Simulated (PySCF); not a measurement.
# C₅H₇NSSi: a tour of settings, part 2 of 2

PySCF 2.14.0. Atoms count from 0. Earlier steps stand in the parts before.

## (4) NMR shieldings: PBE0/pcSseg-1

The job: settings as JSON, then the geometry in Å.

```
{"job": {"kind": "nmr", "xc": "PBE0", "basis": "pcSseg-1", "pop": false, "scf": {"guess": "random", "max_cycle": 71}}, "charge": 0, "multiplicity": 1}
Si     2.844159     0.331922    -0.103685
S      1.444314    -0.507318     1.205139
C     -0.093725    -0.273838     0.494478
C     -1.172376    -0.722969     1.173951
C     -2.387141    -0.552896     0.632139
N     -2.587209     0.014820    -0.501672
C     -1.561427     0.439031    -1.140776
C     -0.298382     0.324890    -0.695587
H      2.775790    -0.357941    -1.336168
H      4.040842     0.092136     0.597219
H      2.550411     1.707779    -0.246655
H     -1.051082    -1.191771     2.100716
H     -3.247016    -0.888197     1.131339
H     -1.758525     0.897933    -2.064204
H      0.497086     0.694169    -1.267488
```

With the program's defaults for keys left out, this is: GIAO PBE0/pcSseg-1 NMR shielding, non-relativistic, gas phase.

Standard output:

```text
start from random orthonormal orbitals
final grid: 128312 points
cycle   1  E = -679.7108657532  dE = -4.263e+02  |g| = 3.556e+01  |ddm| = 8.562e+02
cycle   2  E = -399.9880940034  dE =  2.797e+02  |g| = 2.961e+01  |ddm| = 4.095e+01
cycle   3  E = -798.7670111591  dE = -3.988e+02  |g| = 1.835e+01  |ddm| = 3.740e+01
cycle   4  E = -896.5149578996  dE = -9.775e+01  |g| = 8.983e+00  |ddm| = 5.125e+01
cycle   5  E = -789.6315417802  dE =  1.069e+02  |g| = 1.268e+01  |ddm| = 6.111e+01
cycle   6  E = -922.3732378105  dE = -1.327e+02  |g| = 6.097e+00  |ddm| = 4.471e+01
cycle   7  E = -915.0440482653  dE =  7.329e+00  |g| = 6.901e+00  |ddm| = 3.119e+01
cycle   8  E = -931.8758743491  dE = -1.683e+01  |g| = 3.171e+00  |ddm| = 2.697e+01
cycle   9  E = -936.1587286688  dE = -4.283e+00  |g| = 1.078e+00  |ddm| = 4.170e+00
cycle  10  E = -936.2888806731  dE = -1.302e-01  |g| = 9.122e-01  |ddm| = 3.307e+00
cycle  11  E = -936.5313896301  dE = -2.425e-01  |g| = 1.938e-01  |ddm| = 1.612e+00
cycle  12  E = -936.5392080474  dE = -7.818e-03  |g| = 1.105e-01  |ddm| = 3.165e-01
cycle  13  E = -936.5418065430  dE = -2.598e-03  |g| = 4.251e-02  |ddm| = 1.709e-01
cycle  14  E = -936.5422048570  dE = -3.983e-04  |g| = 2.109e-02  |ddm| = 6.507e-02
cycle  15  E = -936.5423125573  dE = -1.077e-04  |g| = 6.135e-03  |ddm| = 3.110e-02
cycle  16  E = -936.5423229569  dE = -1.040e-05  |g| = 1.281e-03  |ddm| = 8.433e-03
cycle  17  E = -936.5423232963  dE = -3.393e-07  |g| = 4.092e-04  |ddm| = 1.331e-03
cycle  18  E = -936.5423233346  dE = -3.830e-08  |g| = 1.190e-04  |ddm| = 5.081e-04
cycle  19  E = -936.5423233377  dE = -3.129e-09  |g| = 2.125e-05  |ddm| = 1.547e-04
cycle  20  E = -936.5423233378  dE = -9.868e-11  |g| = 1.200e-05  |ddm| = 3.361e-05
converged SCF energy = -936.5423233378

GIAO shielding tensors (ppm)
atom      isotropic    diamagn.    paramagn.     s11        s22        s33       span
  0 Si     423.153     881.083    -457.930    390.342    424.220    454.898     64.556
  1 S      639.152    1059.243    -420.091    480.796    532.566    904.093    423.298
  2 C       44.939     262.902    -217.963    -50.365      9.711    175.470    225.835
  3 C       66.642     253.500    -186.858    -41.100     71.780    169.245    210.345
  4 C       41.706     249.726    -208.021    -61.561     34.348    152.330    213.891
  5 N      -52.556     332.992    -385.548   -348.667   -139.976    330.976    679.642
  6 C       41.194     249.108    -207.913    -62.291     33.925    151.948    214.239
  7 C       70.867     259.538    -188.671    -34.889     73.345    174.144    209.033
  8 H       27.589      30.539      -2.950     23.823     25.237     33.705      9.882
  9 H       27.940      29.506      -1.566     23.918     25.825     34.076     10.158
 10 H       27.597      30.553      -2.956     23.854     25.275     33.661      9.806
 11 H       25.194      33.878      -8.684     21.299     22.906     31.376     10.077
 12 H       23.833      29.726      -5.892     19.250     24.047     28.203      8.953
 13 H       23.825      30.890      -7.065     19.114     23.658     28.703      9.588
 14 H       25.692      36.866     -11.174     21.320     23.917     31.840     10.520
```

Wall time 35 s (1 thread of Arm Neoverse V1, shared host); peak memory 0.93 GiB.

All coordinates were scaled by 0.97, so these values belong to a distorted geometry and are kept out of the summary. Its HOMO lies at -7.01 eV, against -6.98 eV in step 2 (PBE0/pcSseg-1).

## (5) Ultraviolet spectrum: PBE0/def2-SVPD

The job: settings as JSON, then the geometry in Å.

```
{"job": {"kind": "uv", "xc": "PBE0", "basis": "def2-SVPD", "nstates": 3, "ntriplets": 0, "tda": false}, "charge": 0, "multiplicity": 1}
Si     2.932123     0.342188    -0.106892
S      1.488983    -0.523008     1.242411
C     -0.096624    -0.282307     0.509771
C     -1.208635    -0.745329     1.210259
C     -2.460970    -0.569996     0.651690
N     -2.667226     0.015278    -0.517188
C     -1.609719     0.452609    -1.176058
C     -0.307610     0.334938    -0.717100
H      2.861639    -0.369011    -1.377493
H      4.165817     0.094986     0.615690
H      2.629290     1.760597    -0.254283
H     -1.083590    -1.228630     2.165687
H     -3.347439    -0.915667     1.166329
H     -1.812912     0.925704    -2.128045
H      0.512460     0.715638    -1.306689
```

Method: TDDFT PBE0/def2-SVPD, vertical, gas phase, core orbitals frozen in the response.

Standard output:

```text
coarse grid: 14080 points
cycle   1  E = -936.1190888705  dE =  1.227e+00  |g| = 3.268e-01  |ddm| = 9.595e+00
cycle   2  E = -936.1065555474  dE =  1.253e-02  |g| = 4.173e-01  |ddm| = 4.837e+00
cycle   3  E = -936.1480014078  dE = -4.145e-02  |g| = 9.372e-02  |ddm| = 3.384e+00
cycle   4  E = -936.1496993987  dE = -1.698e-03  |g| = 4.362e-02  |ddm| = 4.971e-01
cycle   5  E = -936.1502061573  dE = -5.068e-04  |g| = 1.036e-02  |ddm| = 1.935e-01
cycle   6  E = -936.1502324036  dE = -2.625e-05  |g| = 3.495e-03  |ddm| = 3.211e-02
cycle   7  E = -936.1502353121  dE = -2.909e-06  |g| = 7.589e-04  |ddm| = 1.495e-02
final grid: 128312 points
cycle   8  E = -936.2540305631  dE = -2.232e-05  |g| = 7.463e-03  |ddm| = 1.624e-01
cycle   9  E = -936.2540172707  dE =  1.329e-05  |g| = 1.002e-02  |ddm| = 7.548e-02
cycle  10  E = -936.2540460385  dE = -2.877e-05  |g| = 9.933e-04  |ddm| = 4.440e-02
cycle  11  E = -936.2540462693  dE = -2.308e-07  |g| = 3.973e-04  |ddm| = 5.949e-03
cycle  12  E = -936.2540463078  dE = -3.852e-08  |g| = 7.801e-05  |ddm| = 2.108e-03
cycle  13  E = -936.2540463091  dE = -1.281e-09  |g| = 4.435e-05  |ddm| = 3.494e-04
cycle  14  E = -936.2540463096  dE = -5.302e-10  |g| = 1.018e-05  |ddm| = 1.352e-04
converged SCF energy = -936.2540463096

Static polarisability (au): isotropic 112.189, principal 71.624 111.517 153.425

Singlet excitations
state   eV       nm        f      main configurations
  1   4.9014    253.0   0.00367   H-1->L 0.99
  2   5.0927    243.5   0.00000   H-1->L+1 0.99
  3   5.1389    241.3   0.00017   H->L+1 0.81, H-2->L 0.19
```

Run time: 30 s. Hardware: 1 thread of Arm Neoverse V1, shared host; peak memory 0.95 GiB.

This run: HOMO -6.98 eV, LUMO -0.97 eV; lowest singlet 4.90 eV.

## (6) NMR shieldings: PBE0/pcseg-1

The job, as its differences from that of step 5:

```diff
@@ -1,2 +1,2 @@
-{"job": {"kind": "uv", "xc": "PBE0", "basis": "def2-SVPD", "nstates": 3, "ntriplets": 0, "tda": false}, "charge": 0, "multiplicity": 1}
+{"job": {"kind": "nmr", "xc": "PBE0", "basis": "pcseg-1", "pop": true, "scf": {"conv": 1e-06, "guess": "atom"}}, "charge": 0, "multiplicity": 1}
 Si     2.932123     0.342188    -0.106892
```

Method: GIAO PBE0/pcseg-1 NMR shielding, non-relativistic, gas phase.

Standard output:

```text
final grid: 128312 points
cycle   1  E = -936.2547383320  dE =  2.627e+00  |g| = 1.008e+00  |ddm| = 4.770e+00
cycle   2  E = -935.9847802927  dE =  2.700e-01  |g| = 1.412e+00  |ddm| = 3.504e+00
cycle   3  E = -936.5325469706  dE = -5.478e-01  |g| = 2.248e-01  |ddm| = 2.703e+00
cycle   4  E = -936.5399775114  dE = -7.431e-03  |g| = 1.638e-01  |ddm| = 4.714e-01
cycle   5  E = -936.5463675875  dE = -6.390e-03  |g| = 3.970e-02  |ddm| = 2.228e-01
cycle   6  E = -936.5467995598  dE = -4.320e-04  |g| = 1.021e-02  |ddm| = 6.288e-02
cycle   7  E = -936.5468255887  dE = -2.603e-05  |g| = 2.852e-03  |ddm| = 1.374e-02
cycle   8  E = -936.5468276522  dE = -2.064e-06  |g| = 8.237e-04  |ddm| = 4.759e-03
cycle   9  E = -936.5468278518  dE = -1.995e-07  |g| = 3.177e-04  |ddm| = 1.794e-03
converged SCF energy = -936.5468278518

GIAO shielding tensors (ppm)
atom      isotropic    diamagn.    paramagn.     s11        s22        s33       span
  0 Si     409.238     881.562    -472.324    378.116    407.643    441.954     63.838
  1 S      600.960    1059.358    -458.397    442.235    480.543    880.103    437.868
  2 C       40.231     261.110    -220.878    -50.167      1.559    169.301    219.469
  3 C       67.258     255.840    -188.582    -37.937     70.133    169.578    207.515
  4 C       43.394     251.016    -207.622    -60.789     35.521    155.450    216.239
  5 N      -56.859     332.766    -389.625   -349.560   -137.368    316.353    665.913
  6 C       42.954     250.778    -207.823    -61.502     35.476    154.889    216.391
  7 C       70.295     260.483    -190.188    -33.670     72.897    171.657    205.327
  8 H       26.987      29.887      -2.900     23.437     24.890     32.634      9.197
  9 H       27.355      28.730      -1.376     23.588     25.277     33.200      9.612
 10 H       26.993      29.910      -2.917     23.462     24.925     32.593      9.132
 11 H       24.478      32.417      -7.938     20.792     22.306     30.338      9.546
 12 H       23.133      28.451      -5.318     18.986     23.213     27.200      8.214
 13 H       23.171      29.849      -6.677     18.923     22.837     27.754      8.832
 14 H       24.927      35.840     -10.913     20.636     23.155     30.990     10.354
```

It took 20 s on 1 thread of Arm Neoverse V1, shared host; peak memory 0.89 GiB.

In short: δ C2 156.7, C4 153.8, C3 128.2, Si0 -68.7, H12 8.72, H11 7.17 ppm (means over like atoms).

## (7) Side by side: NMR shifts

Shifts (ppm) of some atoms, chosen among heavy atoms and hydrogens apart, means over like atoms, with basis size and wall time:

```tsv
run	C4	C2	C3	H12	H8	Si0	N5	functions	time
PBE0/pcSseg-1	155.1	154.4	127.3	8.75	4.78	-63.9	345.0	185	34 s
PBE0/pcseg-1	153.8	156.7	128.2	8.72	4.76	-68.7	327.8	155	20 s
```

## (8) Outcome

What follows sums up all 2 parts.

```
                                                                  quantity                                            value
   13C shifts against TMS (PBE0/pcSseg-1, means over atoms taken as alike)                          155.1, 154.4, 127.3 ppm
    1H shifts against TMS (PBE0/pcSseg-1, means over atoms taken as alike)                             8.75, 7.17, 4.78 ppm
                                   29Si shifts against TMS (PBE0/pcSseg-1)                                        -63.9 ppm
                                    33S shifts against CS2 (PBE0/pcSseg-1)                                          -87 ppm
                                    15N shifts against NH3 (PBE0/pcSseg-1)                                        345.0 ppm
potential on the surface of density 0.002 e/bohr³, 1st and 99th percentile                               -1.72 V and 1.46 V
                                           lowest singlet (PBE0/def2-SVPD)                      4.90 eV (253 nm), f = 0.004
                                  brightest single state of those computed                      state 4, 5.25 eV, f = 0.241
                                                            lowest triplet                                          3.98 eV
                                                  range of the shift of N5                               327.8 to 345.0 ppm
                                             property runs in this session  5, of which 0 failed and 1 gave unsound results
```

What this shows: Single values in the summary come from the first sound run of each kind (PBE0/pcSseg-1; PBE0/def2-SVPD), which need not be the best level. At PBE0/pcSseg-1: Shielding is most anisotropic at N5 (span 692 ppm, paramagnetic term -409 ppm). NICS(1)zz of -26 ppm above the planar ring from C2 marks a diatropic (aromatic) ring current. By nearest atom (PBE0/pcSseg-1), the HOMO sits on S1 56 %; N5 10 % and the LUMO on C2 28 %; N5 22 %. The first singlet state (HOMO−1→LUMO 0.99) lies at 4.90 eV and is weak; of the 6 states computed, the strongest absorption comes from state 4 at 5.25 eV. The lowest triplet lies 0.93 eV below the lowest singlet (triplets in Tamm-Dancoff, singlets in full TDDFT). Among the atoms with a shift in every run: Across the 2 runs the shift of N5 moves most, between 327.8 (PBE0/pcseg-1) and 345.0 ppm (PBE0/pcSseg-1).
